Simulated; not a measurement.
# H23O8F8: the cost of one run

Program: an electronic-structure code. Level of theory: DFT PBEsol, plane waves, PAW, scalar-relativistic, no spin polarisation. These are calculated values, not measurements.

## (1) The starting structure

The cell holds 39 atoms (F8H23O8): a = 7.556 Å, b = 7.556 Å, c = 6.257 Å, α = 90.00°, β = 90.00°, γ = 112.21°.

The coordinates stand in the first input below.

## (2) Run 1

340 steps of 0.75 fs under a Langevin thermostat at 500 K.

Input file input.yaml:

```yaml
accuracy: low
crystal:
  lattice:
    - [-6.2721, -4.21372, 0.0]
    - [6.2721, -4.21372, 0.0]
    - [0.0, 0.0, 6.25695]
  atoms:
    - { symbol: H, position: [0.075, 0.471, 0.262] }
    - { symbol: H, position: [0.175, 0.279, 0.762] }
    - { symbol: H, position: [0.029, 0.925, 0.238] }
    - { symbol: H, position: [0.721, 0.325, 0.738] }
    - { symbol: H, position: [0.925, 0.529, 0.738] }
    - { symbol: H, position: [0.825, 0.721, 0.238] }
    - { symbol: H, position: [0.971, 0.075, 0.762] }
    - { symbol: H, position: [0.279, 0.675, 0.262] }
    - { symbol: H, position: [0.2215, 0.5285, 0.053] }
    - { symbol: H, position: [0.0285, 0.2215, 0.553] }
    - { symbol: H, position: [0.9715, 0.7785, 0.447] }
    - { symbol: H, position: [0.7785, 0.4715, 0.947] }
    - { symbol: O, position: [0.16935, 0.58065, 0.1755] }
    - { symbol: O, position: [0.08065, 0.16935, 0.6755] }
    - { symbol: O, position: [0.91935, 0.83065, 0.3245] }
    - { symbol: O, position: [0.83065, 0.41935, 0.8245] }
    - { symbol: F, position: [0.9495, 0.3005, 0.3779] }
    - { symbol: F, position: [0.3005, 0.4495, 0.8779] }
    - { symbol: F, position: [0.6995, 0.5505, 0.1221] }
    - { symbol: F, position: [0.0505, 0.6995, 0.6221] }
    - { symbol: H, position: [0.575, 0.971, 0.262] }
    - { symbol: H, position: [0.675, 0.779, 0.762] }
    - { symbol: H, position: [0.529, 0.425, 0.238] }
    - { symbol: H, position: [0.221, 0.825, 0.738] }
    - { symbol: H, position: [0.425, 0.029, 0.738] }
    - { symbol: H, position: [0.325, 0.221, 0.238] }
    - { symbol: H, position: [0.471, 0.575, 0.762] }
    - { symbol: H, position: [0.779, 0.175, 0.262] }
    - { symbol: H, position: [0.7215, 0.0285, 0.053] }
    - { symbol: H, position: [0.5285, 0.7215, 0.553] }
    - { symbol: H, position: [0.4715, 0.2785, 0.447] }
    - { symbol: O, position: [0.66935, 0.08065, 0.1755] }
    - { symbol: O, position: [0.58065, 0.66935, 0.6755] }
    - { symbol: O, position: [0.41935, 0.33065, 0.3245] }
    - { symbol: O, position: [0.33065, 0.91935, 0.8245] }
    - { symbol: F, position: [0.4495, 0.8005, 0.3779] }
    - { symbol: F, position: [0.8005, 0.9495, 0.8779] }
    - { symbol: F, position: [0.1995, 0.0505, 0.1221] }
    - { symbol: F, position: [0.5505, 0.1995, 0.6221] }
total_charge: -1
basis:
  ecutwfc: 420.0
kpoints:
  mp_grid: { grid: [1, 1, 2] }
hamiltonian:
  xc: pbesol
scf:
  occupations: { method: fermi_dirac, width: 0.05 }
  lower_state_search: "off"
md:
  timestep: 0.75
  n_steps: 340
  ensemble: nvt_langevin
  temperature: 500.0
  initial_velocities: maxwell_boltzmann
  seed: 85920
  friction: 0.05
```

Launch:

```
> dft run input.yaml --threads 1 --pin off --max-ram 3072MiB --backend cpu --events-out ev --progress --plain --runs-dir out
```

Q: Estimate wall time and peak memory on 1 thread of Intel Xeon Platinum 8488C (Sapphire Rapids), shared host.

About 14 min, with a peak of 0.61 GiB.
